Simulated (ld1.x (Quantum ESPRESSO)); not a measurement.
**Pseudopotential generation for Br: TM, PBEsol**

Task: generate the file, and judge it by its errors in other configurations, its logarithmic derivatives, its ghosts and its cutoff.

Program: ld1.x (Quantum ESPRESSO) 7.5. Reference atom: PBEsol, scalar-relativistic, spherical and spin-unpolarised. All values are calculated.

### 1 The atom and the settings

Typed settings, in words:

- element: bromine (Br, Z = 35)
- type: norm-conserving Troullier–Martins (Kleinman–Bylander form)
- frozen core: [Ar] 3d10
- valence charge: 7
- reference configuration: 4s1.75 4p5.25
- partial waves: 4s (bound): rc 1.50 bohr; 4p (bound): rc 1.35 bohr; 4d channel at 0.05 Ry: rc 1.55 bohr
- local potential: all-electron potential smoothed inside 1.05 bohr (lloc = -1)
- core correction: a·sin(br)/r model core inside 0.75 bohr

An earlier all-electron run gives the scale for the radii.

All-electron outer shells of the reference configuration (PBEsol, scalar-relativistic, ld1.x):

```json
{"shell": "3p", "level (eV)": "-173.65", "outermost node (bohr)": "0.21", "outermost maximum (bohr)": "0.48"}
{"shell": "3d", "level (eV)": "-67.10", "outermost node (bohr)": "–", "outermost maximum (bohr)": "0.43"}
{"shell": "4s", "level (eV)": "-20.34", "outermost node (bohr)": "0.67", "outermost maximum (bohr)": "1.41"}
{"shell": "4p", "level (eV)": "-8.01", "outermost node (bohr)": "0.70", "outermost maximum (bohr)": "1.66"}
```

### 2 Generation

Contents of Br.in:

```
 &input
   title='Br', zed=35., rel=1, dft='PBESOL', iswitch=3,
   config='[Ar] 3d10 4s1.75 4p5.25 4d-2',
   nld=3, rlderiv=1.70, eminld=-3.0, emaxld=5.0, deld=0.02
 /
 &inputp
   pseudotype=2, tm=.true., lloc=-1, rcloc=1.05,
   nlcc=.true., rcore=0.75,
   file_pseudopw='Br.UPF', file_wfcaegen='ae.wfc', file_wfcncgen='nc.wfc', file_beta='beta', file_chi='chi'
 /
3
4S  1  0   1.75   0.00  1.50  1.50  0.0
4P  2  1   5.25   0.00  1.35  1.35  0.0
4D  3  2  -2.00   0.05  1.55  1.55  0.0
 &test
   configts(1)='4s1.75 4p5.25'
 /
```

Started as:

```bash
$ ld1.x < Br.in > Br.out
```

Output in Br.out (without the banner and most projector matrices):

```text
     Program LD1 v.7.5
     --------------------------- All-electron run ----------------------------

     Br
     scalar relativistic calculation

     atomic number is 35.00
     dft =PBESOL   lsd =0 sic =0 latt =0  beta=0.20 tr2=1.0E-14
     Exchange-correlation= PBESOL
                           (   1   4  10   8   0   0   0)
     mesh =1213 r(mesh) =  98.95369 a.u. xmin = -7.00 dx = 0.01250
     1 Ry =  13.60569312 eV, c = 137.03599908

     n l     nl                  e(Ry)          e(Ha)          e(eV)
     1 0     1S 1( 2.00)      -978.1503      -489.0752    -13308.4131
     2 0     2S 1( 2.00)      -127.3158       -63.6579     -1732.2198
     2 1     2P 1( 6.00)      -112.3245       -56.1622     -1528.2526
     3 0     3S 1( 2.00)       -17.4952        -8.7476      -238.0338
     3 1     3P 1( 6.00)       -12.7634        -6.3817      -173.6556
     3 2     3D 1(10.00)        -4.9321        -2.4660       -67.1046
     4 0     4S 1( 1.75)        -1.4947        -0.7473       -20.3363
     4 1     4P 1( 5.25)        -0.5886        -0.2943        -8.0079

     final scf error:  7.0E-15 reached in  36 iterations

     Etot =   -5209.154545 Ry,   -2604.577273 Ha,  -70874.158175 eV

     Ekin =    5321.365592 Ry,    2660.682796 Ha,   72400.867237 eV
     Encl =  -12563.965224 Ry,   -6281.982612 Ha, -170941.455252 eV
     Eh   =    2214.096892 Ry,    1107.048446 Ha,   30124.322852 eV
     Exc  =    -180.651804 Ry,     -90.325902 Ha,   -2457.893012 eV

     normalization and overlap integrals

     s(1S/1S) =  1.000000  <r> =   0.0428  <r2> =    0.0025  r(max) =   0.0279
     s(2S/2S) =  1.000000  <r> =   0.1897  <r2> =    0.0424  r(max) =   0.1584
     s(2P/2P) =  1.000000  <r> =   0.1655  <r2> =    0.0335  r(max) =   0.1280
     s(3S/3S) =  1.000000  <r> =   0.5519  <r2> =    0.3504  r(max) =   0.4817
     s(3P/3P) =  1.000000  <r> =   0.5644  <r2> =    0.3733  r(max) =   0.4817
     s(3D/3D) =  1.000000  <r> =   0.5904  <r2> =    0.4327  r(max) =   0.4305
     s(4S/4S) =  1.000000  <r> =   1.6709  <r2> =    3.2055  r(max) =   1.4115
     s(4P/4P) =  1.000000  <r> =   2.0928  <r2> =    5.1640  r(max) =   1.6606

     ------------------------ End of All-electron run ------------------------

     --------------------- Generating NC pseudopotential ---------------------

      Generating local potential from pseudized AE potential:
      Matching radius rcloc =   1.0500

      Local pseudo, rcloc= 1.046 Estimated cut-off energy=    22.50 Ry

      Computing core charge for nlcc:

       r > 0.76 : true rho core
       r < 0.76 : rho core = a sin(br)/r    a=  39.12  b=   3.38

      Integrated core pseudo-charge :  12.91

      Wfc   4S  rcut= 1.484  Using Troullier-Martins method

      Wfc   4P  rcut= 1.343  Using Troullier-Martins method

      Wfc   4D  rcut= 1.560  Using Troullier-Martins method

     ------------------- End of pseudopotential generation -------------------

     [... the all-electron block is printed once more ...]


     Computing logarithmic derivative in   1.69202
     Computing logarithmic derivative in   1.69202
     Computing the partial wave expansion
     R is outside the sphere for l=    0 j= 0.00
     R is outside the sphere for l=    1 j= 0.00
     R is outside the sphere for l=    2 j= 0.00

     ---------------------- Testing the pseudopotential ----------------------

     Br
     scalar relativistic calculation

     atomic number is 35.00   valence charge is  7.00
     dft =PBESOL   lsd =0 sic =0 latt =0  beta=0.20 tr2=1.0E-14
     mesh =1213 r(mesh) =  98.95369 xmin = -7.00 dx = 0.01250

     n l     nl             e AE (Ry)        e PS (Ry)    De AE-PS (Ry)
     1 0     4S   1( 1.75)       -1.49469       -1.49470        0.00001
     2 1     4P   1( 5.25)       -0.58857       -0.58856       -0.00001

     eps = 1.1E-15  iter =  4

     Etot =   -5209.154545 Ry,   -2604.577273 Ha,  -70874.158175 eV
     Etotps =   -58.256817 Ry,     -29.128408 Ha,    -792.624370 eV

     Ekin =       8.688061 Ry,       4.344031 Ha,     118.207097 eV
     Encl =     -58.366844 Ry,     -29.183422 Ha,    -794.121375 eV
     Ehrt =      22.311535 Ry,      11.155768 Ha,     303.563903 eV
     Ecxc =     -37.546682 Ry,     -18.773341 Ha,    -510.848631 eV
     (Ecc =     -31.495690 Ry,     -15.747845 Ha,    -428.520693 eV)
     Epseu=       6.657113 Ry,       3.328556 Ha,      90.574635 eV

     ---------------------- End of pseudopotential test ----------------------
```

Run time: 1.8 s. Hardware: 1 thread, shared host. (Generation and the later configuration tests together.)

All-electron and pseudo partial waves u(r) = r·R(r), from the program's wave files:

```
r (bohr)    4p AE   4p PS
   0.078   0.1981  0.0046
   0.155   0.1271  0.0177
   0.232  -0.0894  0.0388
   0.310  -0.2640  0.0668
   0.388  -0.3374  0.1002
   0.465  -0.3214  0.1368
   0.542  -0.2454  0.1758
   0.620  -0.1343  0.2174
   0.698  -0.0086  0.2609
   0.775   0.1166  0.3067
   0.852   0.2349  0.3561
   0.930   0.3433  0.4106
   1.008   0.4381  0.4690
   1.085   0.5177  0.5285
   1.162   0.5837  0.5860
   1.240   0.6375  0.6377
   1.318   0.6793  0.6793
   1.395   0.7099  0.7099
   1.472   0.7311  0.7311
   1.550   0.7443  0.7443
   1.628   0.7502  0.7502
   1.705   0.7500  0.7500
   1.782   0.7448  0.7448
   1.860   0.7352  0.7352
   1.938   0.7222  0.7222
   2.015   0.7066  0.7066
```

### 3 Transferability test

Contents of Br.test.in:

```
 &input
   title='Br', zed=35., rel=1, dft='PBESOL', iswitch=2,
   config='[Ar] 3d10 4s1.75 4p5.25 4d-2'
 /
 &test
   file_pseudo='Br.UPF', nconf=8,
   configts(1)='4s1.75 4p5.25',
   configts(2)='4s2 4p5',
   configts(3)='4s2 4p4',
   configts(4)='4s2 4p3',
   configts(5)='4s1 4p5',
   configts(6)='4s2 4p1',
   configts(7)='4s2 4p5.3',
   configts(8)='4s2 4p4.5'
 /
```

Started as:

```bash
$ ld1.x < Br.test.in > Br.test.out
```

Br.test.out, the pseudopotential blocks:

```text
     ---------------------- Testing the pseudopotential ----------------------

     Br
     scalar relativistic calculation

     atomic number is 35.00   valence charge is  7.00
     dft =PBESOL   lsd =0 sic =0 latt =0  beta=0.20 tr2=1.0E-14
     mesh =1213 r(mesh) =  98.95369 xmin = -7.00 dx = 0.01250

     n l     nl             e AE (Ry)        e PS (Ry)    De AE-PS (Ry)
     1 0     4S   1( 1.75)       -1.49469       -1.49470        0.00001
     2 1     4P   1( 5.25)       -0.58857       -0.58856       -0.00001

     eps = 2.3E-15  iter =  4

     Etot =   -5209.154545 Ry,   -2604.577273 Ha,  -70874.158175 eV
     Etotps =   -58.256817 Ry,     -29.128408 Ha,    -792.624369 eV

     Ekin =       8.688062 Ry,       4.344031 Ha,     118.207102 eV
     Encl =     -58.366845 Ry,     -29.183423 Ha,    -794.121384 eV
     Ehrt =      22.311536 Ry,      11.155768 Ha,     303.563907 eV
     Ecxc =     -37.546682 Ry,     -18.773341 Ha,    -510.848633 eV
     (Ecc =     -31.495690 Ry,     -15.747845 Ha,    -428.520693 eV)
     Epseu=       6.657113 Ry,       3.328557 Ha,      90.574639 eV

     ---------------------- End of pseudopotential test ----------------------

     ---------------------- Testing the pseudopotential ----------------------

     Br
     scalar relativistic calculation

     atomic number is 35.00   valence charge is  7.00
     dft =PBESOL   lsd =0 sic =0 latt =0  beta=0.20 tr2=1.0E-14
     mesh =1213 r(mesh) =  98.95369 xmin = -7.00 dx = 0.01250

     n l     nl             e AE (Ry)        e PS (Ry)    De AE-PS (Ry)
     1 0     4S   1( 2.00)       -1.47978       -1.47981        0.00002
     2 1     4P   1( 5.00)       -0.57733       -0.57740        0.00006

     eps = 7.1E-15  iter =  7

     Etot =   -5209.380599 Ry,   -2604.690299 Ha,  -70877.233786 eV
     Etotps =   -58.482886 Ry,     -29.241443 Ha,    -795.700198 eV
     dEtot_ae =      -0.226053 Ry
     dEtot_ps =      -0.226069 Ry,   Delta E=       0.000016 Ry

     Ekin =       8.529291 Ry,       4.264646 Ha,     116.046918 eV
     Encl =     -58.601256 Ry,     -29.300628 Ha,    -797.310709 eV
     Ehrt =      22.398833 Ry,      11.199417 Ha,     304.751651 eV
     Ecxc =     -37.577224 Ry,     -18.788612 Ha,    -511.264176 eV
     (Ecc =     -31.495690 Ry,     -15.747845 Ha,    -428.520693 eV)
     Epseu=       6.767470 Ry,       3.383735 Ha,      92.076118 eV

     ---------------------- End of pseudopotential test ----------------------

     ---------------------- Testing the pseudopotential ----------------------

     Br
     scalar relativistic calculation

     atomic number is 35.00   valence charge is  7.00
     dft =PBESOL   lsd =0 sic =0 latt =0  beta=0.20 tr2=1.0E-14
     mesh =1213 r(mesh) =  98.95369 xmin = -7.00 dx = 0.01250

     n l     nl             e AE (Ry)        e PS (Ry)    De AE-PS (Ry)
     1 0     4S   1( 2.00)       -2.23456       -2.23365       -0.00091
     2 1     4P   1( 4.00)       -1.28438       -1.28380       -0.00057

     eps = 8.2E-15  iter = 14

     Etot =   -5208.457936 Ry,   -2604.228968 Ha,  -70864.680322 eV
     Etotps =   -57.560297 Ry,     -28.780148 Ha,    -783.147735 eV
     dEtot_ae =       0.696609 Ry
     dEtot_ps =       0.696520 Ry,   Delta E=       0.000090 Ry

     Ekin =       7.998129 Ry,       3.999065 Ha,     108.820093 eV
     Encl =     -52.856771 Ry,     -26.428386 Ha,    -719.153008 eV
     Ehrt =      17.525542 Ry,       8.762771 Ha,     238.447145 eV
     Ecxc =     -36.931764 Ry,     -18.465882 Ha,    -502.482251 eV
     (Ecc =     -31.495690 Ry,     -15.747845 Ha,    -428.520693 eV)
     Epseu=       6.704567 Ry,       3.352284 Ha,      91.220285 eV

     ---------------------- End of pseudopotential test ----------------------

     ---------------------- Testing the pseudopotential ----------------------

     Br
     scalar relativistic calculation

     atomic number is 35.00   valence charge is  7.00
     dft =PBESOL   lsd =0 sic =0 latt =0  beta=0.20 tr2=1.0E-14
     mesh =1213 r(mesh) =  98.95369 xmin = -7.00 dx = 0.01250

     n l     nl             e AE (Ry)        e PS (Ry)    De AE-PS (Ry)
     1 0     4S   1( 2.00)       -3.07656       -3.07479       -0.00177
     2 1     4P   1( 3.00)       -2.07585       -2.07489       -0.00096

     eps = 8.3E-16  iter =  9

     Etot =   -5206.784285 Ry,   -2603.392143 Ha,  -70841.909142 eV
     Etotps =   -55.887195 Ry,     -27.943598 Ha,    -760.384028 eV
     dEtot_ae =       2.370260 Ry
     dEtot_ps =       2.369621 Ry,   Delta E=       0.000639 Ry

     Ekin =       7.156973 Ry,       3.578487 Ha,      97.375582 eV
     Encl =     -46.202943 Ry,     -23.101472 Ha,    -628.623069 eV
     Ehrt =      12.867105 Ry,       6.433552 Ha,     175.065878 eV
     Ecxc =     -36.185706 Ry,     -18.092853 Ha,    -492.331618 eV
     (Ecc =     -31.495690 Ry,     -15.747845 Ha,    -428.520693 eV)
     Epseu=       6.477377 Ry,       3.238688 Ha,      88.129200 eV

     ---------------------- End of pseudopotential test ----------------------

     ---------------------- Testing the pseudopotential ----------------------

     Br
     scalar relativistic calculation

     atomic number is 35.00   valence charge is  7.00
     dft =PBESOL   lsd =0 sic =0 latt =0  beta=0.20 tr2=1.0E-14
     mesh =1213 r(mesh) =  98.95369 xmin = -7.00 dx = 0.01250

     n l     nl             e AE (Ry)        e PS (Ry)    De AE-PS (Ry)
     1 0     4S   1( 1.00)       -2.29463       -2.29312       -0.00151
     2 1     4P   1( 5.00)       -1.33267       -1.33159       -0.00108

     eps = 4.2E-15  iter = 12

     Etot =   -5207.501867 Ry,   -2603.750934 Ha,  -70851.672342 eV
     Etotps =   -56.604537 Ry,     -28.302269 Ha,    -770.143966 eV
     dEtot_ae =       1.652678 Ry
     dEtot_ps =       1.652279 Ry,   Delta E=       0.000399 Ry

     Ekin =       8.668023 Ry,       4.334011 Ha,     117.934456 eV
     Encl =     -51.955656 Ry,     -25.977828 Ha,    -706.892713 eV
     Ehrt =      17.212793 Ry,       8.606397 Ha,     234.191980 eV
     Ecxc =     -36.811573 Ry,     -18.405787 Ha,    -500.846969 eV
     (Ecc =     -31.495690 Ry,     -15.747845 Ha,    -428.520693 eV)
     Epseu=       6.281876 Ry,       3.140938 Ha,      85.469280 eV

     ---------------------- End of pseudopotential test ----------------------

     ---------------------- Testing the pseudopotential ----------------------

     Br
     scalar relativistic calculation

     atomic number is 35.00   valence charge is  7.00
     dft =PBESOL   lsd =0 sic =0 latt =0  beta=0.20 tr2=1.0E-14
     mesh =1213 r(mesh) =  98.95369 xmin = -7.00 dx = 0.01250

     n l     nl             e AE (Ry)        e PS (Ry)    De AE-PS (Ry)
     1 0     4S   1( 2.00)       -4.95126       -4.95430        0.00304
     2 1     4P   1( 1.00)       -3.84632       -3.85357        0.00725  !

     eps = 7.1E-17  iter =  7

     Etot =   -5200.898930 Ry,   -2600.449465 Ha,  -70761.834802 eV
     Etotps =   -49.998153 Ry,     -24.999077 Ha,    -680.259532 eV
     dEtot_ae =       8.255616 Ry
     dEtot_ps =       8.258663 Ry,   Delta E=      -0.003048 Ry

     Ekin =       4.553030 Ry,       2.276515 Ha,      61.947129 eV
     Encl =     -30.458341 Ry,     -15.229171 Ha,    -414.406844 eV
     Ehrt =       5.155012 Ry,       2.577506 Ha,      70.137505 eV
     Ecxc =     -34.482547 Ry,     -17.241273 Ha,    -469.158948 eV
     (Ecc =     -31.495690 Ry,     -15.747845 Ha,    -428.520693 eV)
     Epseu=       5.234693 Ry,       2.617347 Ha,      71.221627 eV

     ---------------------- End of pseudopotential test ----------------------

     ---------------------- Testing the pseudopotential ----------------------

     Br
     scalar relativistic calculation

     atomic number is 35.00   valence charge is  7.00
     dft =PBESOL   lsd =0 sic =0 latt =0  beta=0.20 tr2=1.0E-14
     mesh =1213 r(mesh) =  98.95369 xmin = -7.00 dx = 0.01250

     n l     nl             e AE (Ry)        e PS (Ry)    De AE-PS (Ry)
     1 0     4S   1( 2.00)       -1.27510       -1.27532        0.00022
     2 1     4P   1( 5.30)       -0.38590       -0.38608        0.00018

     eps = 2.1E-15  iter = 11

     Etot =   -5209.524788 Ry,   -2604.762394 Ha,  -70879.195587 eV
     Etotps =   -58.627136 Ry,     -29.313568 Ha,    -797.662814 eV
     dEtot_ae =      -0.370243 Ry
     dEtot_ps =      -0.370319 Ry,   Delta E=       0.000076 Ry

     Ekin =       8.626888 Ry,       4.313444 Ha,     117.374794 eV
     Encl =     -60.117553 Ry,     -30.058777 Ha,    -817.940980 eV
     Ehrt =      23.845083 Ry,      11.922542 Ha,     324.428885 eV
     Ecxc =     -37.745078 Ry,     -18.872539 Ha,    -513.547943 eV
     (Ecc =     -31.495690 Ry,     -15.747845 Ha,    -428.520693 eV)
     Epseu=       6.763524 Ry,       3.381762 Ha,      92.022430 eV

     ---------------------- End of pseudopotential test ----------------------

     ---------------------- Testing the pseudopotential ----------------------

     Br
     scalar relativistic calculation

     atomic number is 35.00   valence charge is  7.00
     dft =PBESOL   lsd =0 sic =0 latt =0  beta=0.20 tr2=1.0E-14
     mesh =1213 r(mesh) =  98.95369 xmin = -7.00 dx = 0.01250

     n l     nl             e AE (Ry)        e PS (Ry)    De AE-PS (Ry)
     1 0     4S   1( 2.00)       -1.84461       -1.84421       -0.00041
     2 1     4P   1( 4.50)       -0.91882       -0.91859       -0.00023

     eps = 1.8E-15  iter = 11

     Etot =   -5209.007714 Ry,   -2604.503857 Ha,  -70872.160430 eV
     Etotps =   -58.109971 Ry,     -29.054985 Ha,    -790.626427 eV
     dEtot_ae =       0.146832 Ry
     dEtot_ps =       0.146846 Ry,   Delta E=      -0.000014 Ry

     Ekin =       8.302949 Ry,       4.151475 Ha,     112.967381 eV
     Encl =     -55.852677 Ry,     -27.926339 Ha,    -759.914389 eV
     Ehrt =      19.956324 Ry,       9.978162 Ha,     271.519618 eV
     Ecxc =     -37.269275 Ry,     -18.634638 Ha,    -507.074319 eV
     (Ecc =     -31.495690 Ry,     -15.747845 Ha,    -428.520693 eV)
     Epseu=       6.752709 Ry,       3.376354 Ha,      91.875281 eV

     ---------------------- End of pseudopotential test ----------------------
```

Energies count from the reference configuration 4s1.75 4p5.25; the error is all-electron less pseudo.

| valence configuration | charge | ΔE all-electron (eV) | error AE − PS (meV) |
| --- | --- | --- | --- |
| 4s2 4p5 | 0 | -3.076 | +0.2 |
| 4s2 4p4 | +1 | 9.478 | +1.2 |
| 4s2 4p3 | +2 | 32.249 | +8.7 |
| 4s1 4p5 | +1 | 22.486 | +5.4 |
| 4s2 4p1 | +4 | 112.323 | -41 |
| 4s2 4p5.3 | -0.3 | -5.037 | +1.0 |
| 4s2 4p4.5 | +0.5 | 1.998 | -0.2 |

### 4 Does it scatter like the atom?

Taken from the files of the generation run. The phase is arctan(r·u′/u) with u = r·R, unwrapped, with energies in Ry. A pole is an energy at which the radial function vanishes at the test radius. The pseudo phase is shifted by a multiple of π to meet the all-electron one at the reference energy. Levels narrower than the energy grid can be missing from the poles. The last column is the largest difference on the grid between −1 and +1 Ry.

```tsv
channel	radius (bohr)	reference (Ry)	poles AE	poles PS	window around the reference with phases within 0.05 rad (Ry)	largest difference near zero (rad)
s	1.69	-1.49	2.49	2.48	the whole range	0.001
p	1.69	-0.59	4.46	2.93	below 2.0	0.022
d	1.69	0.05	none	4.42	below 1.2	0.013
```

Phases (rad) along the scan:

```
E (Ry)    p AE    p PS    d AE    d PS
 -3.00   1.082   1.075   1.283   1.260
 -2.52   1.005   0.997   1.257   1.240
 -2.04   0.891   0.884   1.229   1.216
 -1.56   0.713   0.707   1.196   1.187
 -1.08   0.421   0.418   1.155   1.149
 -0.60  -0.025  -0.025   1.103   1.100
 -0.12  -0.519  -0.524   1.033   1.033
  0.36  -0.883  -0.896   0.935   0.934
  0.84  -1.107  -1.129   0.789   0.775
  1.32  -1.247  -1.278   0.560   0.498
  1.80  -1.340  -1.383   0.204   0.008
  2.28  -1.407  -1.466  -0.258  -0.604
  2.76  -1.457  -1.542  -0.676  -1.035
  3.24  -1.497  -1.629  -0.959  -1.280
  3.72  -1.529  -1.780  -1.139  -1.428
  4.20  -1.557  -2.378  -1.257  -1.532
  4.68  -1.581  -4.132  -1.339  -1.613
```

### 5 Cutoff and ghost test in a Bessel basis

A separate test, outside the generator: the pseudo-atom's Hamiltonian at the reference potential is diagonalised in spherical Bessel functions j_l(qr) that vanish at 20 bohr, with q² up to the cutoff.

All-electron valence levels (Ry): 4s -1.4947, 4p -0.5886. The lowest levels of each channel (Ry) by cutoff; the last column sums, over occupied levels, occupation times the distance from the level at 400 Ry. A positive value at high cutoff is not a bound level.

```
cutoff (Ry)     s #1     s #2     p #1    d #1    f #1  Σ f·Δε (mRy)
          8  -1.4113  -0.0314  -0.5727  0.0718  0.1181         228.9
         18  -1.4782  -0.0323  -0.5800  0.0718  0.1181          73.5
         35  -3.8064  -1.4820  -0.5844  0.0717  0.1181          43.9
         55  -5.9571  -1.4940  -0.5872  0.0716  0.1181           8.5
         90  -6.3460  -1.4945  -0.5881  0.0716  0.1181           2.4
        110  -6.3574  -1.4947  -0.5885  0.0716  0.1181           0.6
        140  -6.3610  -1.4947  -0.5885  0.0716  0.1181           0.3
        400  -6.3617  -1.4947  -0.5886  0.0716  0.1181           0.0
```

The sum stays within 10 mRy from 55 Ry and within 1 mRy from 110 Ry. The sum leaves out empty levels, which can need more. Ghost test: ghost state, bound below the all-electron valence or empty levels of the same l: s at -86.6 eV.

### 6 Outcome

| quantity | value |
| --- | --- |
| cutoffs for 10 and 1 mRy, occupied levels | 55 Ry and 110 Ry |
| bound ghosts | s at -86.56 eV |
| largest test error (AE − PS) | -41 meV, for 4s2 4p1 |
| largest phase difference near zero energy, channels read | 0.022 rad |

What this shows: It has a bound ghost (s), a state that the atom doesn't have, and that rules the file out. The worst unpolarised test, 4s2 4p1, is off by 41 meV on 112.3 eV; by total energies transferability rates as fair. That test lies far up in energy; among those under 40 eV, nearer to bonding, the largest error is 8.7 meV. The potential is of middling hardness: the looser tolerance needs 55 Ry. Near zero energy the phases of the channels with partial waves agree within 0.022 rad. All of this concerns the isolated atom, not yet a solid.
